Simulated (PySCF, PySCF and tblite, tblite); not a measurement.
# C7H13ClO: a path driven as rotation about a bond, and NMR exchange, part 2 of 2

PySCF and tblite. Atoms count from 0. The steps go on from the part before.

## (7) Shieldings, saddle of leg 1: B3LYP/pcSseg-1

What the job is given:

```
{"job": {"kind": "nmr", "xc": "B3LYP", "basis": "pcSseg-1", "pop": false}, "charge": 0, "multiplicity": 1}
C      2.221272     0.411150     1.027156
O      1.786251    -0.746701     0.362394
C      0.811583    -0.678663    -0.676450
C      0.305947     0.691764    -1.136076
C     -0.690288     1.360368    -0.188966
C     -1.840669     0.415976     0.141154
C     -1.301487    -0.883594     0.729684
C     -0.360200    -1.576608    -0.242439
Cl    -1.260716    -2.099423    -1.693519
H      2.561561     1.191481     0.340695
H      1.458339     0.824110     1.695801
H      3.068486     0.084029     1.629827
H      1.294072    -1.157869    -1.544107
H      1.152456     1.352901    -1.327201
H     -0.194139     0.520650    -2.092217
H     -0.199842     1.669746     0.734586
H     -1.077106     2.260970    -0.670726
H     -2.520336     0.888804     0.852215
H     -2.403152     0.190910    -0.766701
H     -0.739088    -0.677029     1.643500
H     -2.124163    -1.555281     0.981769
H      0.051220    -2.487691     0.199623
```

Standard output:

```text
coarse grid: 18376 points
cycle   1  E = -809.7681563512  dE =  1.023e+00  |g| = 6.872e-01  |ddm| = 4.106e+00
cycle   2  E = -809.6678644842  dE =  1.003e-01  |g| = 1.011e+00  |ddm| = 1.721e+00
cycle   3  E = -809.8638566046  dE = -1.960e-01  |g| = 1.263e-01  |ddm| = 1.187e+00
cycle   4  E = -809.8665383152  dE = -2.682e-03  |g| = 4.703e-02  |ddm| = 1.484e-01
cycle   5  E = -809.8669954500  dE = -4.571e-04  |g| = 1.113e-02  |ddm| = 5.158e-02
cycle   6  E = -809.8670218414  dE = -2.639e-05  |g| = 2.566e-03  |ddm| = 1.448e-02
cycle   7  E = -809.8670231669  dE = -1.325e-06  |g| = 5.378e-04  |ddm| = 3.376e-03
final grid: 171248 points
cycle   8  E = -809.9472727783  dE = -6.795e-05  |g| = 8.066e-03  |ddm| = 3.684e-02
cycle   9  E = -809.9472598727  dE =  1.291e-05  |g| = 1.111e-02  |ddm| = 1.493e-02
cycle  10  E = -809.9472879079  dE = -2.804e-05  |g| = 1.247e-03  |ddm| = 9.728e-03
cycle  11  E = -809.9472882035  dE = -2.956e-07  |g| = 3.567e-04  |ddm| = 1.589e-03
cycle  12  E = -809.9472882281  dE = -2.458e-08  |g| = 8.097e-05  |ddm| = 3.780e-04
cycle  13  E = -809.9472882292  dE = -1.148e-09  |g| = 3.198e-05  |ddm| = 1.072e-04
cycle  14  E = -809.9472882294  dE = -2.108e-10  |g| = 5.836e-06  |ddm| = 2.968e-05
converged SCF energy = -809.9472882294

GIAO shielding tensors (ppm)
atom      isotropic    diamagn.    paramagn.     s11        s22        s33       span
  0 C      125.320     243.121    -117.801     96.193    103.849    175.919     79.726
  1 O      291.342     396.619    -105.276    239.540    265.660    368.827    129.288
  2 C      100.023     242.156    -142.133     71.884     82.502    145.682     73.797
  3 C      157.103     248.503     -91.401    147.165    153.410    170.732     23.567
  4 C      152.891     246.582     -93.691    150.063    152.554    156.055      5.992
  5 C      158.625     246.458     -87.833    151.942    157.316    166.616     14.675
  6 C      148.107     246.450     -98.343    142.538    143.078    158.704     16.166
  7 C      114.510     247.052    -132.542     86.983    106.009    150.538     63.555
  8 Cl     802.493    1147.742    -345.249    571.927    786.423   1049.130    477.203
  9 H       28.073      29.744      -1.671     24.445     25.764     34.012      9.567
 10 H       28.090      30.965      -2.875     23.720     27.300     33.250      9.530
 11 H       27.951      27.933       0.018     23.503     25.589     34.763     11.260
 12 H       27.652      30.484      -2.833     22.809     29.189     30.957      8.148
 13 H       29.827      31.304      -1.477     25.865     27.581     36.034     10.169
 14 H       29.689      30.622      -0.933     25.715     28.959     34.393      8.678
 15 H       30.401      32.020      -1.619     26.686     29.504     35.014      8.328
 16 H       30.172      29.473       0.698     25.463     27.942     37.111     11.647
 17 H       30.411      29.142       1.269     25.367     28.029     37.838     12.471
 18 H       29.689      29.997      -0.309     25.422     29.870     33.775      8.353
 19 H       30.012      31.360      -1.348     26.874     28.025     35.138      8.264
 20 H       29.962      29.298       0.664     25.432     27.949     36.505     11.073
 21 H       27.767      30.639      -2.873     22.625     28.140     32.535      9.910
```

Wall time 78 s (1 thread of Arm Neoverse N1, shared host); peak memory 1.1 GiB.

This run: HOMO -7.08 eV, LUMO 0.81 eV; dipole 2.54 D.

## (8) Shieldings, end: B3LYP/pcSseg-1

What the job is given:

```
{"job": {"kind": "nmr", "xc": "B3LYP", "basis": "pcSseg-1", "pop": false}, "charge": 0, "multiplicity": 1}
C      2.099217     0.221719     1.110624
O      2.019133    -0.605573    -0.024317
C      0.828364    -0.630641    -0.790140
C      0.290392     0.734443    -1.245659
C     -0.666755     1.415529    -0.268263
C     -1.803308     0.472513     0.106949
C     -1.238910    -0.775298     0.776113
C     -0.265628    -1.504353    -0.140056
Cl    -1.208630    -2.266900    -1.461573
H      2.031880     1.282498     0.850985
H      1.341646    -0.020213     1.861778
H      3.084694     0.028246     1.533404
H      1.168846    -1.167207    -1.686163
H      1.142005     1.381907    -1.463322
H     -0.245739     0.567147    -2.182072
H     -0.146917     1.729299     0.637844
H     -1.069315     2.312124    -0.744482
H     -2.498009     0.970085     0.785696
H     -2.353105     0.183231    -0.790327
H     -0.720914    -0.496231     1.696518
H     -2.047508    -1.458389     1.045488
H      0.220867    -2.330553     0.386944
```

Standard output:

```text
coarse grid: 18376 points
cycle   1  E = -809.7653353274  dE =  1.017e+00  |g| = 6.904e-01  |ddm| = 4.098e+00
cycle   2  E = -809.6648488231  dE =  1.005e-01  |g| = 1.014e+00  |ddm| = 1.685e+00
cycle   3  E = -809.8625262696  dE = -1.977e-01  |g| = 1.264e-01  |ddm| = 1.137e+00
cycle   4  E = -809.8651932310  dE = -2.667e-03  |g| = 4.779e-02  |ddm| = 1.407e-01
cycle   5  E = -809.8656691492  dE = -4.759e-04  |g| = 1.124e-02  |ddm| = 5.096e-02
cycle   6  E = -809.8656958746  dE = -2.673e-05  |g| = 2.793e-03  |ddm| = 1.500e-02
cycle   7  E = -809.8656974377  dE = -1.563e-06  |g| = 6.975e-04  |ddm| = 3.777e-03
final grid: 171248 points
cycle   8  E = -809.9467798779  dE = -8.528e-05  |g| = 8.742e-03  |ddm| = 4.385e-02
cycle   9  E = -809.9467650017  dE =  1.488e-05  |g| = 1.220e-02  |ddm| = 1.536e-02
cycle  10  E = -809.9467969474  dE = -3.195e-05  |g| = 1.485e-03  |ddm| = 1.003e-02
cycle  11  E = -809.9467973584  dE = -4.110e-07  |g| = 4.051e-04  |ddm| = 1.800e-03
cycle  12  E = -809.9467973909  dE = -3.252e-08  |g| = 8.488e-05  |ddm| = 4.316e-04
cycle  13  E = -809.9467973923  dE = -1.390e-09  |g| = 2.636e-05  |ddm| = 1.049e-04
cycle  14  E = -809.9467973924  dE = -1.530e-10  |g| = 5.918e-06  |ddm| = 2.532e-05
converged SCF energy = -809.9467973924

GIAO shielding tensors (ppm)
atom      isotropic    diamagn.    paramagn.     s11        s22        s33       span
  0 C      124.102     244.963    -120.861     99.147    103.457    169.702     70.555
  1 O      271.855     394.468    -122.613    193.710    278.458    343.397    149.687
  2 C      100.847     242.216    -141.369     71.839     87.562    143.139     71.300
  3 C      153.558     247.355     -93.797    145.122    151.036    164.517     19.395
  4 C      152.723     246.689     -93.966    148.932    151.999    157.239      8.307
  5 C      158.231     246.575     -88.344    150.363    158.561    165.769     15.406
  6 C      142.002     246.690    -104.689    128.573    141.628    155.804     27.231
  7 C      113.407     246.241    -132.834     90.231    107.987    142.003     51.773
  8 Cl     757.769    1147.692    -389.923    440.068    781.835   1051.404    611.336
  9 H       28.185      30.607      -2.422     24.440     26.715     33.399      8.959
 10 H       28.329      31.462      -3.133     23.974     27.872     33.142      9.168
 11 H       28.092      28.252      -0.160     23.806     25.917     34.553     10.747
 12 H       27.702      30.554      -2.852     22.822     29.287     30.999      8.177
 13 H       29.886      30.426      -0.539     26.161     27.645     35.852      9.691
 14 H       29.638      30.349      -0.711     26.106     28.259     34.548      8.442
 15 H       30.399      32.114      -1.716     26.923     29.353     34.921      7.998
 16 H       30.082      29.314       0.768     25.375     27.875     36.997     11.622
 17 H       30.345      29.242       1.104     25.375     28.020     37.641     12.266
 18 H       29.806      30.063      -0.256     25.650     29.742     34.026      8.376
 19 H       29.972      31.639      -1.667     27.152     27.873     34.892      7.740
 20 H       29.658      29.563       0.095     25.318     28.103     35.554     10.236
 21 H       27.514      30.513      -2.999     22.639     27.901     32.003      9.364
```

Run time: 76 s. Hardware: 1 thread of Arm Neoverse N1, shared host; peak memory 1.1 GiB.

In short: HOMO -7.15 eV, LUMO 0.53 eV; dipole 2.60 D.

## (9) Barriers, rates and exchange

What the job is given:

```
{"job": {"smiles": "CO[C@@H]1CCCC[C@H]1Cl", "charge": 0, "mult": 1, "motion": "rotation", "what": "single bond", "atoms": [2, 1], "drives": [{"terms": [["t", [3, 2, 1, 0], 0.3333333333333333], ["t", [7, 2, 1, 0], 0.3333333333333333], ["t", [12, 2, 1, 0], 0.3333333333333333]], "by": 120, "n": 8}], "study": "path", "level": {"kind": "nmr", "xc": "B3LYP", "basis": "pcSseg-1"}, "fields": [60, 600, 700], "first": 0, "seed": 215, "kind": "path"}, "charge": 0, "multiplicity": 1}
C      2.644436     0.306833     0.800453
O      1.375040    -0.293430     0.835937
C      0.759480    -0.454378    -0.430071
C      0.156776     0.844180    -0.978433
C     -0.942039     1.358110    -0.053832
C     -2.043315     0.312226     0.080446
C     -1.465902    -0.983741     0.640725
C     -0.330883    -1.510788    -0.223297
Cl    -0.945270    -2.032505    -1.814361
H      3.323183    -0.239335     0.133701
H      2.598727     1.352660     0.477870
H      3.027075     0.265100     1.818619
H      1.503481    -0.841391    -1.147299
H      0.942335     1.593448    -1.090179
H     -0.253039     0.637419    -1.968235
H     -0.514260     1.561876     0.929973
H     -1.351584     2.288968    -0.450121
H     -2.829642     0.676247     0.743810
H     -2.487756     0.119973    -0.898272
H     -1.046863    -0.799286     1.632082
H     -2.244507    -1.743945     0.726486
H      0.114116    -2.398855     0.233149
```

Standard output:

```text
stationary points (kcal/mol above the start)
  n  kind          group   xTB      DFT    lowest mode
  0  minimum      C1       0.00     0.00      61.8
  1  saddle       C1       5.38     5.76    -124.3
  2  minimum      C1       4.17     5.96      61.4

GFN2-xTB energies: T/K, barrier G, reaction G (kcal/mol), k forward, k back (1/s)
 150.00     5.55     4.47   2.59e+04   8.29e+10
 200.00     5.66     4.50    2.7e+06   2.23e+11
 250.00     5.80     4.54   4.48e+07   4.13e+11
 298.15     5.93     4.57   2.79e+08   6.21e+11
 350.00     6.09     4.60   1.15e+09   8.59e+11
 400.00     6.25     4.63   3.21e+09   1.09e+12
 500.00     6.59     4.69   1.38e+10   1.55e+12

B3LYP/pcSseg-1 + D3(BJ) energies: T/K, barrier G, reaction G (kcal/mol), k forward, k back (1/s)
 150.00     5.93     6.26   7.25e+03   9.52e+12
 200.00     6.04     6.29   1.04e+06   7.83e+12
 250.00     6.17     6.33   2.08e+07    7.1e+12
 298.15     6.31     6.36   1.47e+08   6.76e+12
 350.00     6.47     6.40   6.66e+08   6.56e+12
 400.00     6.63     6.43   1.99e+09   6.46e+12
 500.00     6.97     6.48   9.39e+09   6.41e+12
```

Barriers by level (kcal/mol; entropies in cal/(mol K)). Zero-point and thermal terms come from xTB in every row. ΔG‡ leaves symmetry out; the rate counts one path; effective ΔG‡, where given, is the barrier that would give that rate by Eyring's equation alone:

| level | ΔE‡ | with zero-point | ΔH‡ | ΔS‡ | ΔG‡ (298 K) | ΔE of reaction | k at 298 K (1/s) | effective ΔG‡ |
| --- | --- | --- | --- | --- | --- | --- | --- | --- |
| GFN2-xTB | 5.38 | 5.34 | 4.81 | -3.8 | 5.93 | 4.17 | 2.8e+08 | 5.93 |
| B3LYP/pcSseg-1 + D3(BJ) | 5.76 | 5.72 | 5.19 | -3.8 | 6.31 | 5.96 | – | – |

Where the barrier is not positive, the rates in the log have no meaning.

## (10) Outcome

The summary covers parts 1 to 2.

| quantity | value |
| --- | --- |
| barrier (GFN2-xTB) | ΔE‡ 5.4 kcal/mol |
| xTB's saddle at B3LYP/pcSseg-1 + D3(BJ) | 5.8 kcal/mol from the start, 5.7 with zero-point energy |

**Reading.** On the xTB geometries B3LYP/pcSseg-1 + D3(BJ) finds no proper saddle: the saddle lies below the end, so these points are not stationary on its surface. No rate or coalescence follows from it.
